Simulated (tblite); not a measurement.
# C4H11AsBN: the cost of one run

Programs: tblite 0.8.0 and PySCF 2.14.0, with density-fitted response routines of our own. Each step states its level of theory. These are calculated values for one molecule in the gas phase, unless marked as measured. Atoms count from 0, in the outputs and in this text.

### 1 The starting structure

18 atoms, charge 0, multiplicity 1; geometry from: force field or distance geometry start.

Bonds of the start (Å): C0–C1 1.21, C1–B2 1.55, B2–C3 1.61, B2–N4 1.54, B2–As5 2.01, As5–C6 1.95, C0–H7 1.08, C3–H8 1.12, C3–H9 1.13, C3–H10 1.11, N4–H11 1.06, N4–H12 1.07, As5–H13 1.58, As5–H14 1.57, C6–H15 1.14, C6–H16 1.10, C6–H17 1.12.

### 2 Relaxing the molecule with GFN2-xTB

What the job is given:

```
{"job": {"kind": "relax", "xc": "GFN2-xTB", "basis": "xTB"}, "charge": 0, "multiplicity": 1}
C     -0.572100     2.598100     0.340500
C     -0.687000     1.393300     0.248600
B     -0.787400    -0.151600     0.179500
C     -1.950900    -0.462600    -0.894600
N     -1.143400    -0.764600     1.546100
As     0.929700    -0.991400    -0.442100
C      2.530400     0.086700    -0.157500
H     -0.503300     3.676200     0.414800
H     -1.627700    -0.082800    -1.894700
H     -2.096500    -1.580900    -0.958100
H     -2.920800    -0.033400    -0.563000
H     -0.223800    -0.850600     2.059100
H     -1.650800     0.017400     2.069600
H      1.117800    -2.362700     0.327700
H      0.894700    -1.320300    -1.981700
H      3.280200    -0.488800     0.471400
H      2.314100     1.048000     0.337000
H      3.087900     0.276000    -1.114300
```

Command:

```bash
OMP_NUM_THREADS=1 python probes_run.py task.json out
```

The driver reads the jobs from task.json and runs them one after another.

Q: Estimate the wall time and peak memory of this first job on 1 thread of Arm Neoverse N1, shared host.

About 2.5 s, with a peak of 0.18 GiB.
